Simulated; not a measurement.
**BMoN3: what a guessed cell relaxes into**

Aim: relax a trial structure of BMoN3 and see where it ends.

Program: an electronic-structure code. Level of theory: DFT PBE, scalar-relativistic, plane waves, PAW. These are calculated values, not measurements.

## 1. Starting point

Symmetry: Pm-3m, No. 221, cubic system. The conventional cell has a = 3.578 Å, b = 3.578 Å, c = 3.578 Å, α = 90.00°, β = 90.00°, γ = 90.00°. B (site symmetry m-3m) has 12 N at 2.53 Å as nearest neighbours. Mo (site symmetry m-3m) is surrounded by 6 N at 1.79 Å. N (site symmetry 4/mmm) is surrounded by 2 Mo at 1.79 Å.

Structure file:

```
CELL_PARAMETERS angstrom
3.57753 0.00000 0.00000
0.00000 3.57753 0.00000
0.00000 0.00000 3.57753
ATOMIC_POSITIONS crystal
B 0.00000 0.00000 0.00000
Mo 0.50000 0.50000 0.50000
N 0.50000 0.50000 0.00000
N 0.00000 0.50000 0.50000
N 0.50000 0.00000 0.50000
```

Recipe of the guess: species swapped into a database cell of RbVF3 (Pm-3m, No. 221), with B on the Rb sites, Mo on the V sites and N on the F sites. Lengths come from tabulated atomic sizes and are only a guess.

## 2. The guess as it stands, on a coarse mesh

input.yaml reads:

```yaml
crystal:
  lattice:
    - [3.57753318, 0.0, 0.0]
    - [0.0, 3.57753318, 0.0]
    - [0.0, 0.0, 3.57753318]
  atoms:
    - { symbol: B, position: [0.0, 0.0, 0.0] }
    - { symbol: Mo, position: [0.5, 0.5, 0.5], spin: 1.0 }
    - { symbol: "N", position: [0.5, 0.5, 0.0] }
    - { symbol: "N", position: [0.0, 0.5, 0.5] }
    - { symbol: "N", position: [0.5, 0.0, 0.5] }
basis:
  ecutwfc: 420
kpoints:
  mp_grid: { grid: [6, 6, 6] }
hamiltonian:
  xc: pbe
scf:
  occupations: { method: gaussian, width: 0.1 }
  lower_state_search: "off"
output:
  forces: true
  stress: true
  eigenvalues: true
  populations: true
magnetization:
  spin_polarized: true
```

Command:

```bash
$ dft run input.yaml --threads 1 --pin off --max-ram 2560MiB --backend cpu --events-out ev --progress --plain --runs-dir out
```

Standard output (excerpt; [...] marks lines left out):

```text
Warning: RAYON_NUM_THREADS=1 ignored (pool sized by the plan → 1); use --threads N
[...]
Pseudopotentials: kind: paw
Pseudopotential: B, paw, valence charge 3, recommended cutoff 420 eV (normal), B.paw
Pseudopotential: Mo, paw, valence charge 14, recommended cutoff 420 eV (normal), Mo.paw
Pseudopotential: N, paw, valence charge 5, recommended cutoff 420 eV (normal), N.paw
Functional definition: PBE
[...]
Crystal: 5 atoms, lattice volume = 45.788 Å³
Basis set: ecut = 420 eV, 895 PW (Γ), exchange–correlation on 48×48×48 points (8 copies of the dense FFT grid, shifted against one another)
Bands: 22, of which v1, the nominal top of the filled ones, is band 16 counted from 1 (15 counted from 0)
Symmetry: 48 space group operations
Space group: Pm-3m (ITA 221), of the structure as read, at distance tolerance 3.6e-5 Å
Magnetic group: BNS 221.92 (UNI 1594), of the structure as read, at distance tolerance 3.6e-5 Å
k-points: 20 of 216
[...]
Starting moments: Σ|m| = 1 μB on 1 of 5 sites
[...]
SCF iter   1: F=—  HF=-6255.485110 eV  |F-HF|=—  |Δ(HF+E_count)|=         —  Δρ=1.15e-1 (↑1.15e-1 ↓1.03e-1)  dr2=2.04e1  dr2_m=3.89e-1  M=0.066 μB ∫|m|=0.145 μB  β_m=0.30  ethr=3.10e-3  ⟨swp⟩=5.4  Hψ=3711  notcnv=0
[...]
spin=Collinear: Kerker preconditioning applied to the charge; magnetization (m = ρ↑ − ρ↓) channel mixes plain (no charge-response kernel on spin).
[...]
spin-set hold released at iteration 6 (site moments contracting): the magnetisation degrees of freedom join the quasi-Newton model from the next iteration; the mixer history was flushed
[...]
WARN: the starting moments were not kept: the SCF closed with an absolute magnetisation of 5.5e-6 μB, where they sum to 1 μB in size (1 site). That is at most 0.1 of that sum. Measured as dr2_m measures the in/out step, that magnetisation stands 6.6e-12 eV from none, at or under the [...]
SCF converged after 14 iterations
Magnetization: -0.0000 μB (16.0000 up, 16.0000 down)
Absolute magnetization: 0.0000 μB (∫|ρ↑−ρ↓|, with the PAW one-centre terms)
Spin contamination: 0.0000 ħ² per cell (⟨S²⟩ above its minimum at these occupations)
Per-site moments (μB) at R_I (Å): [(2.1166095045263147e-8, 1.043500413242873), (7.653667310660362e-7, 0.737866218375), (-1.0701739813684455e-6, 0.737866218375), (-1.0701739813450241e-6, 0.737866218375), (-1.0701739814220775e-6, 0.737866218375)]
Free energy (F): -6251.792266 eV
[...]
E sigma→0 (E₀):  -6251.788466 eV
Entropy (-TS):   -0.007600 eV (-1.520 meV/atom)
Fermi energy:    12.270101 eV
[...]
--- Forces (eV/Å), atoms counted from 1 ---
  atom   1  B     -0.00000000     0.00000000     0.00000000
  atom   2  Mo     0.00000000     0.00000000     0.00000000
  atom   3  N      0.00000000    -0.00000000    -0.00000000
  atom   4  N      0.00000000     0.00000000    -0.00000000
  atom   5  N      0.00000000    -0.00000000    -0.00000000
[...]
--- Stress (GPa, compression-positive) ---
      100.570494       0.000000       0.000000
        0.000000     100.570494       0.000000
        0.000000       0.000000     100.570494
  P = ⅓ Tr σ = 100.5705 GPa (1005.705 kbar)
--- Band table (eV; the first three rows and the last of 40) ---
[... band rows left out ...]
[...]
--- Löwdin populations: 5 sites ---
  site symbol       q [e]    m [muB]
     0      B      2.8313     0.0000
     1     Mo     12.8723     0.0000
     2      N      5.3892    -0.0000
     3      N      5.3892    -0.0000
     4      N      5.3892    -0.0000
  spilling = 0.004027 (of n_electrons = 32.000000)
```

Run time: 7 s. Hardware: 1 thread of AMD EPYC (Zen 3), shared host; peak memory 0.34 GiB.

Per atom:

```csv
atom,Löwdin electrons
B1,2.83
Mo2,12.87
N3,5.39
N4,5.39
N5,5.39
```

The probe gives pressure 100.6 GPa, largest force 0.00 eV/Å, gap on this mesh none (metal). A guess like this is first relaxed loosely on the coarse mesh.

## 3. Coarse relaxation

input.yaml, as its differences from that of step 2:

```diff
@@ -27 +27,6 @@
   spin_polarized: true
+relax:
+  adjacent_minimum: "off"
+  f_tol: 0.04
+  max_steps: 70
+  cell: { stress_tol: 0.4 }
```

Command:

```bash
$ dft run input.yaml --threads 1 --pin off --max-ram 2560MiB --backend cpu --events-out ev --progress --plain --runs-dir out
```

Standard output:

```text
Warning: RAYON_NUM_THREADS=1 ignored (pool sized by the plan → 1); use --threads N
Engine: dft, x86_64-unknown-linux-gnu
[... 5 set-up lines as earlier in the session ...]
  parameter kappa = 0.804
  parameter beta = 0.06672455060314922
  exchange = pbe_x(kappa = kappa, mu = beta*pi^2/3)
  correlation = pbe_c(beta = beta)
Crystal: 5 atoms, lattice volume = 45.788 Å³
Basis set: ecut = 420 eV, 895 PW (Γ), exchange–correlation on 48×48×48 points (8 copies of the dense FFT grid, shifted against one another)
Bands: 22, of which v1, the nominal top of the filled ones, is band 16 counted from 1 (15 counted from 0)
[... 2 set-up lines as earlier in the session ...]
Magnetic group: BNS 221.92 (UNI 1594), of the structure as read, at distance tolerance 3.6e-5 Å
k-points: 20 of 216
Non-local potential: B, projectors of the file, l = 0: 2, l = 1: 2, l = 2: 1
Non-local potential: Mo, projectors of the file, l = 0: 3, l = 1: 2, l = 2: 2, l = 3: 1
Non-local potential: N, projectors of the file, l = 0: 2, l = 1: 2, l = 2: 1
PAW form: soft (Blöchl's): semilocal exchange-correlation on the pseudo side does not see the compensation charge
PAW one-centre angular grid: B, 110 points (default); XC on 64 Gauss nodes
PAW one-centre angular grid: Mo, 590 points (default); XC on 64 Gauss nodes
PAW one-centre angular grid: N, 110 points (default); XC on 64 Gauss nodes
Initial density: superposition of atomic densities (chi_scale 0.1, normalization cell, long waves kept (reshape's long-wave potential 0.00 eV rms))
Starting moments: Σ|m| = 1 μB on 1 of 5 sites
Initial wavefunctions: pseudopotential atomic-orbital guess
Functional: x = pbe(κ = 0.804, μ = 0.2195149727645171), c = pbe(β = 0.06672455060314922)
SCF iter   1: F=—  HF=-6255.485110 eV  |F-HF|=—  |Δ(HF+E_count)|=         —  Δρ=1.15e-1 (↑1.15e-1 ↓1.03e-1)  dr2=2.04e1  dr2_m=3.89e-1  M=0.066 μB ∫|m|=0.145 μB  β_m=0.30  ethr=3.10e-3  ⟨swp⟩=5.4  Hψ=3711  notcnv=0
preconditioner: auto → Kerker (q_TF=auto, 2.570 Å⁻¹)  [metal: Δε(μ)=0.007 eV  Ē_g=10.471 eV  σ=0.100 eV  W_gap=0.04  n_scr=18 (ndim 8)  ℏωp=26.9 eV  f_vac=0.000  D(μ)=2.82/eV (n_scr^D=26)]
spin=Collinear: Kerker preconditioning applied to the charge; magnetization (m = ρ↑ − ρ↓) channel mixes plain (no charge-response kernel on spin).
SCF iter   2: F=—  HF=-6252.120558 eV  |F-HF|=—  |Δ(HF+E_count)|=    3.36e0  Δρ=4.66e-2 (↑4.66e-2 ↓4.30e-2)  dr2=1.91e0  dr2_m=1.57e-1  M=0.157 μB ∫|m|=0.211 μB  β_m=0.30  ethr=3.10e-3  ⟨swp⟩=2.6  Hψ=1909  notcnv=0  defer=55
SCF iter   3: F=—  HF=-6251.820899 eV  |F-HF|=—  |Δ(HF+E_count)|=   3.00e-1  Δρ=2.84e-2 (↑2.38e-2 ↓2.84e-2)  dr2=3.58e-1  dr2_m=1.07e-1  M=0.016 μB ∫|m|=0.142 μB  β_m=0.30  ethr=3.10e-3  ⟨swp⟩=2.1  Hψ=1397  notcnv=0  defer=52
SCF iter   4: F=—  HF=-6251.771220 eV  |F-HF|=—  |Δ(HF+E_count)|=   4.97e-2  Δρ=1.30e-2 (↑1.22e-2 ↓1.30e-2)  dr2=2.25e-2  dr2_m=5.58e-2  M=0.012 μB ∫|m|=0.123 μB  β_m=0.30  ethr=1.12e-3  ⟨swp⟩=2.3  Hψ=1277  notcnv=0  defer=45
SCF iter   5: F=—  HF=-6251.780434 eV  |F-HF|=—  |Δ(HF+E_count)|=   9.21e-3  Δρ=9.30e-3 (↑9.30e-3 ↓7.98e-3)  dr2=5.78e-3  dr2_m=2.88e-2  M=0.015 μB ∫|m|=0.106 μB  β_m=0.30  ethr=7.04e-5  ⟨swp⟩=2.1  Hψ=1352  notcnv=0  defer=44
SCF iter   6: F=—  HF=-6251.788646 eV  |F-HF|=—  |Δ(HF+E_count)|=   8.21e-3  Δρ=6.90e-3 (↑5.89e-3 ↓6.90e-3)  dr2=4.84e-3  dr2_m=1.62e-2  M=0.003 μB ∫|m|=0.087 μB  β_m=0.30  ethr=1.81e-5  ⟨swp⟩=2.0  Hψ=1483  notcnv=0  defer=44
Mixer restart at iter 6: flushing history
spin-set hold released at iteration 6 (site moments contracting): the magnetisation degrees of freedom join the quasi-Newton model from the next iteration; the mixer history was flushed
SCF iter   7: F=—  HF=-6251.791134 eV  |F-HF|=—  |Δ(HF+E_count)|=   2.49e-3  Δρ=5.18e-3 (↑4.33e-3 ↓5.18e-3)  dr2=2.23e-3  dr2_m=9.08e-3  M=-0.001 μB ∫|m|=0.071 μB  β_m=0.65  ethr=1.51e-5  ⟨swp⟩=1.0  Hψ=842  notcnv=0  defer=44
SCF iter   8: F=—  HF=-6251.794969 eV  |F-HF|=—  |Δ(HF+E_count)|=   3.83e-3  Δρ=9.89e-4 (↑9.89e-4 ↓2.31e-4)  dr2=6.33e-4  dr2_m=8.33e-5  M=-0.009 μB ∫|m|=0.024 μB  β_m=0.60  ethr=6.98e-6  ⟨swp⟩=2.5  Hψ=1508  notcnv=0  defer=44
SCF iter   9: F=—  HF=-6251.794909 eV  |F-HF|=—  |Δ(HF+E_count)|=   6.04e-5  Δρ=3.72e-4 (↑3.34e-4 ↓3.72e-4)  dr2=1.51e-5  dr2_m=4.73e-5  M=-0.008 μB ∫|m|=0.019 μB  β_m=0.80  ethr=1.98e-6  ⟨swp⟩=2.1  Hψ=1267  notcnv=0  defer=44
SCF iter  10: F=—  HF=-6251.792253 eV  |F-HF|=—  |Δ(HF+E_count)|=   2.66e-3  Δρ=2.02e-4 (↑1.32e-4 ↓2.02e-4)  dr2=6.41e-6  dr2_m=1.08e-5  M=-0.004 μB ∫|m|=0.009 μB  β_m=0.90  ethr=4.73e-8  ⟨swp⟩=2.3  Hψ=1519  notcnv=0  defer=44
SCF iter  11: F=—  HF=-6251.792266 eV  |F-HF|=—  |Δ(HF+E_count)|=   1.30e-5  Δρ=4.21e-5 (↑3.59e-5 ↓4.21e-5)  dr2=1.15e-6  dr2_m=3.55e-7  M=-0.001 μB ∫|m|=0.001 μB  β_m=0.95  ethr=2.00e-8  ⟨swp⟩=2.3  Hψ=1544  notcnv=0  defer=44
iter 12 did not close the SCF: its close was put off for a magnetic moment that had not settled (scf_convergence_deferred on its scf_iter line)
SCF iter  12: F=-6251.792266 eV  HF=-6251.792266 eV  |F-HF|=3.62e-8  |Δ(HF+E_count)|=   1.75e-7  Δρ=1.14e-5 (↑9.15e-6 ↓1.14e-5)  dr2=3.43e-8  dr2_m=3.09e-8  M=-0.000 μB ∫|m|=0.000 μB  β_m=0.97  ethr=3.13e-10  ⟨swp⟩=7.3  Hψ=4119  notcnv=0
iter 13 did not close the SCF: its close was put off for a magnetic moment that had not settled (scf_convergence_deferred on its scf_iter line)
SCF iter  13: F=-6251.792266 eV  HF=-6251.792266 eV  |F-HF|=1.37e-9  |Δ(HF+E_count)|=   5.61e-8  Δρ=1.69e-6 (↑1.69e-6 ↓1.56e-6)  dr2=2.32e-9  dr2_m=2.77e-10  M=-0.000 μB ∫|m|=0.000 μB  β_m=0.99  ethr=1.07e-10  ⟨swp⟩=2.0  Hψ=2827  notcnv=0
SCF iter  14: F=-6251.792266 eV  HF=-6251.792266 eV  |F-HF|=7.91e-11  |Δ(HF+E_count)|=   1.89e-9  Δρ=4.67e-7 (↑4.67e-7 ↓4.28e-7)  dr2=1.74e-10  dr2_m=5.10e-12  M=-0.000 μB ∫|m|=0.000 μB  ethr=7.24e-12  ⟨swp⟩=1.0  Hψ=2343  notcnv=0
WARN: the starting moments were not kept: the SCF closed with an absolute magnetisation of 5.5e-6 μB, where they sum to 1 μB in size (1 site). That is at most 0.1 of that sum. Measured as dr2_m measures the in/out step, that magnetisation stands 6.6e-12 eV from none, at or under the dr2_threshold of 1.0e-7 eV: it is no larger than a step whose dr2_m would equal this threshold. The system may hold no moment; this SCF shows only that its start led to no more than that. To try another start: raise the starting moments (crystal.atoms[].spin, magnetization.per_species, magnetization.initial_magnetization, or on a non-collinear deck that types none of these the spinor_matrix: blocks that start its atoms; where the total moment is fixed, keep their sum and leave initial_magnetization as it is; typed ones take the place of any that the run laid by itself, positive ones on a crystal's lanthanoids without a Hubbard term where scf.initial_density.shell_occupations: [] is typed) or, if the notice of its spin-set hold's release reads "site moments contracting" or "site moments show no strong build", lengthen the hold (scf.mixing.spin_hold: { on: { confirm: 4 } }). Each may lead to a state that holds a moment. A second SCF, from the converged charge density, with the starting moments and any scf.initial_density.shell_occupations laid on it anew, would have followed, and was not run: the deck does not ask for one (magnetization.retry_lost_moments is false, the default). To let it run, set magnetization.retry_lost_moments: true and run the deck again, where that key's refused combinations let it; where memory then withholds it, that run's warning says so.
SCF 1 converged in 14 iterations: F = -6251.792266 eV  dr2 = 1.74e-10
relax step   1: F+E_penalty+E_count = -6251.79226619 eV  Δ(F+E_penalty+E_count) = +0.000e0 eV  max|allowed force component| = 9.742e-30 eV/Å  Δτ_max = 0.0000 Å  P = +100.570 GPa  Ω = 45.788 Å³  (14 SCF iters, dr2 threshold 1.00e-7 eV, accepted)
[... from here on, the SCF cycles and remarks between the steps are left out ...]
relax step   2: F+E_penalty+E_count = -6254.65695467 eV  Δ(F+E_penalty+E_count) = -2.865e0 eV  max|allowed force component| = 1.317e-29 eV/Å  Δτ_max = 0.0000 Å  P = +37.298 GPa  Ω = 52.816 Å³  energy of the carried Pulay correction = -2.239e-2 eV  (10 SCF iters, dr2 threshold 5.00e-7 eV, accepted)
relax step   3: F+E_penalty+E_count = -6255.36667575 eV  Δ(F+E_penalty+E_count) = -7.097e-1 eV  max|allowed force component| = 6.705e-30 eV/Å  Δτ_max = 0.0000 Å  P = +8.984 GPa  Ω = 58.054 Å³  energy of the carried Pulay correction = -3.712e-2 eV  (11 SCF iters, dr2 threshold 5.00e-7 eV, accepted)
relax step   4: F+E_penalty+E_count = -6255.42148928 eV  Δ(F+E_penalty+E_count) = -5.481e-2 eV  max|allowed force component| = 4.812e-30 eV/Å  Δτ_max = 0.0000 Å  P = +1.366 GPa  Ω = 59.939 Å³  energy of the carried Pulay correction = -4.206e-2 eV  (11 SCF iters, dr2 threshold 5.00e-7 eV, accepted)
relax step   5: F+E_penalty+E_count = -6255.42210009 eV  Δ(F+E_penalty+E_count) = -6.108e-4 eV  max|allowed force component| = 1.057e-29 eV/Å  Δτ_max = 0.0000 Å  P = -0.010 GPa  Ω = 60.312 Å³  energy of the carried Pulay correction = -4.302e-2 eV  (10 SCF iters, dr2 threshold 5.00e-7 eV, accepted)
relax step   6: F+E_penalty+E_count = -6255.59776745 eV  Δ(F+E_penalty+E_count) = -1.757e-1 eV  max|allowed force component| = 9.328e-30 eV/Å  Δτ_max = 0.0000 Å  P = +3.443 GPa  Ω = 60.312 Å³  stress off target by 3.44e0 GPa  SCF on the basis re-selected at this cell (its energy is not comparable with the rows above)  (8 SCF iters)
relax step   7: F+E_penalty+E_count = -6255.60613416 eV  Δ(F+E_penalty+E_count) = -8.367e-3 eV  max|allowed force component| = 5.364e-29 eV/Å  Δτ_max = 0.0000 Å  P = +0.390 GPa  Ω = 61.275 Å³  energy of the carried Pulay correction = -3.024e-3 eV  (13 SCF iters, dr2 threshold 5.00e-7 eV, accepted)
relax step   8: F+E_penalty+E_count = -6255.60952271 eV  Δ(F+E_penalty+E_count) = -3.389e-3 eV  max|allowed force component| = 1.081e-28 eV/Å  Δτ_max = 0.0000 Å  P = +0.405 GPa  Ω = 61.275 Å³  stress off target by 4.05e-1 GPa  SCF on the basis re-selected at this cell (its energy is not comparable with the rows above)  (10 SCF iters)
relax step   9: F+E_penalty+E_count = -6255.60931334 eV  Δ(F+E_penalty+E_count) = +2.094e-4 eV  max|allowed force component| = 1.303e-28 eV/Å  Δτ_max = 0.0000 Å  P = +0.012 GPa  Ω = 61.405 Å³  energy of the carried Pulay correction = -3.786e-4 eV  (8 SCF iters, dr2 threshold 4.10e-7 eV, accepted)
relax step  10: F+E_penalty+E_count = -6255.60942578 eV  Δ(F+E_penalty+E_count) = -1.124e-4 eV  max|allowed force component| = 3.283e-29 eV/Å  Δτ_max = 0.0000 Å  P = +0.014 GPa  Ω = 61.405 Å³  stress off target by 1.38e-2 GPa  SCF on the basis re-selected at this cell (its energy is not comparable with the rows above)  (3 SCF iters)
basis re-selected at this cell: Δ(F+E_penalty+E_count) = -1.124e-4 eV, ΔP = +0.001 GPa vs the last step (what re-selecting the basis moved, of the pressure what is left beyond the Pulay correction that the steps carried, after the strain that the cell walked since its last selection, with what the two solves' SCF thresholds leave and, on support functions, any second-order correction that the steps lacked; it is no measure of the basis error at this ecutwfc). This SCF's stress stands 1.38e-2 GPa from its target on what of the cell is left free (relax.cell.stress_tol is 4.00e-1 GPa) and its largest allowed force component is 3.28e-29 eV/Å (relax.f_tol is 4.00e-2 eV/Å): within both
SCF converged after 3 iterations
Magnetization: 0.0004 μB (16.0002 up, 15.9998 down)
Absolute magnetization: 0.0008 μB (∫|ρ↑−ρ↓|, with the PAW one-centre terms)
Spin contamination: 0.0000 ħ² per cell (⟨S²⟩ above its minimum at these occupations)
Per-site moments (μB) at R_I (Å): [(3.0763842376769964e-6, 1.1507385236590273), (-0.00010617581795227665, 0.8136950134518945), (0.00016010792516722196, 0.8136950134518945), (0.00016010792516722375, 0.8136950134518945), (0.00016010792516729156, 0.8136950134518945)]
Free energy (F): -6255.609426 eV
Harris-Foulkes:  -6255.609426 eV  (|F-HF|=9.64e-10)
Internal energy: -6255.587857 eV  (E = F + TS)
E sigma→0 (E₀):  -6255.598641 eV
Entropy (-TS):   -0.021569 eV (-4.314 meV/atom)
Fermi energy:    7.620364 eV
--- Per-component energies (eV) ---
  E_band       = -222.514393
  E_kinetic    = 843.945598
  E_local      = -2222.351777  (includes V_loc(G=0)·N_el)
  E_nonlocal   = 296.740841
  E_hartree    = 769.744883
  E_xc         = -384.950480
  E_vxc        = -481.613149  (∫ρ·V_xc dr)
  E_paw        = -3657.283199  (= ΣΔE_a)
  E_vpaw       = -198.725271  (= ΣTr[D̂ρ^β])
  E_aug_tail   = 0.000254  (compensation charges beyond the density's cutoff)
  E_ewald      = -1901.433977
  E_smearing   = -0.021569  (= −TS)
  E_closure    = 0.000000  (closes the sum)
  Σ components = -6255.609426   (vs F -6255.609426, Δ=0.00e0)
--- Forces (eV/Å), atoms counted from 1 ---
  atom   1  B      0.00000000    -0.00000000     0.00000000
  atom   2  Mo    -0.00000000     0.00000000     0.00000000
  atom   3  N      0.00000000     0.00000000     0.00000000
  atom   4  N     -0.00000000     0.00000000    -0.00000000
  atom   5  N      0.00000000    -0.00000000     0.00000000
  max |Σ_I F_I| component: 4.62e-29 eV/Å
--- Stress (GPa, compression-positive) ---
        0.013768       0.000000      -0.000000
        0.000000       0.013768      -0.000000
       -0.000000      -0.000000       0.013768
  P = ⅓ Tr σ = 0.0138 GPa (0.138 kbar)
--- Band table (eV; the first three rows and the last of 40) ---
  k-point 0 ↑: bands = ["-53.6664", "-27.7910", "-27.7910", "-27.7910", "-7.0334", "-5.7026", "-5.7026", "3.9471", "4.6388", "4.6388", "4.6388", "7.2100", "7.2100", "7.2100", "7.6100", "7.6100", "7.6100", "7.6883", "7.6883", "7.6883", "11.6480", "11.6480"]
  k-point 1 ↑: bands = ["-53.6663", "-27.8021", "-27.7902", "-27.7902", "-6.8766", "-5.6905", "-5.5582", "3.1991", "4.5724", "4.5724", "4.8284", "6.2959", "6.2959", "6.9356", "7.0625", "7.6071", "7.6071", "7.6259", "9.0135", "9.0135", "11.2105", "11.4620"]
  k-point 2 ↑: bands = ["-53.6659", "-27.8243", "-27.7885", "-27.7885", "-6.5975", "-5.6661", "-5.1455", "2.4227", "3.4140", "4.3470", "4.3470", "5.7985", "5.7985", "6.7867", "7.4780", "7.6582", "7.6753", "7.6753", "10.2854", "10.2854", "10.2937", "11.2492"]
  k-point 19 ↓: bands = ["-53.6645", "-27.8282", "-27.8282", "-27.8282", "-4.5418", "-4.5418", "-4.5418", "1.9172", "1.9172", "2.1238", "2.1238", "2.1238", "2.8904", "3.6207", "8.6610", "8.6610", "8.6610", "10.2453", "10.2453", "10.2453", "13.1193", "13.1193"]
--- Relaxed structure (7 steps of the walk, 7 accepted, 3 SCFs on fresh bases) ---
  F+E_penalty+E_count = -6255.60942578 eV   max|allowed force component| = 3.283e-29 eV/Å   (the final SCF, on the basis selected at the relaxed cell)
  cell:  # Å, volume = 61.4049 Å³
    - [3.945187944009186, 8.824671190493077e-34, -8.425943506694157e-34]
    - [-1.1718581549637438e-33, 3.945187944009186, 0.0]
    - [-7.222237291452132e-35, 0.0, 3.945187944009186]
  atoms:
    - { symbol: B, position: [5.32732494397921e-37, -3.2244335177651957e-37, 2.243084186268558e-37] }
    - { symbol: Mo, position: [0.49999999999999994, 0.49999999999999994, 0.49999999999999994] }
    - { symbol: N, position: [0.49999999999999994, 0.49999999999999994, -5.607710465350572e-38] }
    - { symbol: N, position: [2.916009442032763e-36, 0.49999999999999994, 0.49999999999999994] }
    - { symbol: N, position: [0.49999999999999994, -1.121542092991642e-37, 0.49999999999999994] }
--- Löwdin populations: 5 sites ---
  site symbol       q [e]    m [muB]
     0      B      2.8033    -0.0000
     1     Mo     12.7820    -0.0002
     2      N      5.4331     0.0002
     3      N      5.4331     0.0002
     4      N      5.4331     0.0002
  spilling = 0.003606 (of n_electrons = 32.000000)
```

Wall time 73 s (1 thread of AMD EPYC (Zen 3), shared host); peak memory 0.38 GiB.

Step by step:

```csv
step,E - E(step 1) (eV/cell),largest force component (eV/Å),pressure (GPa),volume (Å³)
1,0.0000,0.0000,100.57,45.79
2,-2.8647,0.0000,37.30,52.82
3,-3.5744,0.0000,8.98,58.05
4,-3.6292,0.0000,1.37,59.94
5,-3.6298,0.0000,-0.01,60.31
6,-3.8055,0.0000,3.44,60.31
7,-3.8139,0.0000,0.39,61.27
8,-3.8173,0.0000,0.41,61.27
9,-3.8170,0.0000,0.01,61.40
10,-3.8172,0.0000,0.01,61.40
```

Step 1 is the start. Steps 6, 8, 10 each repeat the geometry before them on a plane-wave basis chosen anew, so the energy can jump there without any move.

|  | before | after | change |
| --- | --- | --- | --- |
| a (Å) | 3.578 | 3.945 | +10.3 % |
| b (Å) | 3.578 | 3.945 | +10.3 % |
| c (Å) | 3.578 | 3.945 | +10.3 % |
| volume (Å³/atom) | 9.16 | 12.28 | +34.1 % |
| shortest distance (Å) | 1.789 | 1.973 | +10.3 % |
| space group (0.01 Å) | Pm-3m | Pm-3m | same |

The run keeps the 48 symmetry operations of the start, so it could not have lowered the symmetry.

Per atom:

```csv
atom,Löwdin electrons
B1,2.80
Mo2,12.78
N3,5.43
N4,5.43
N5,5.43
```

(Part 1 of 2 ends here.)
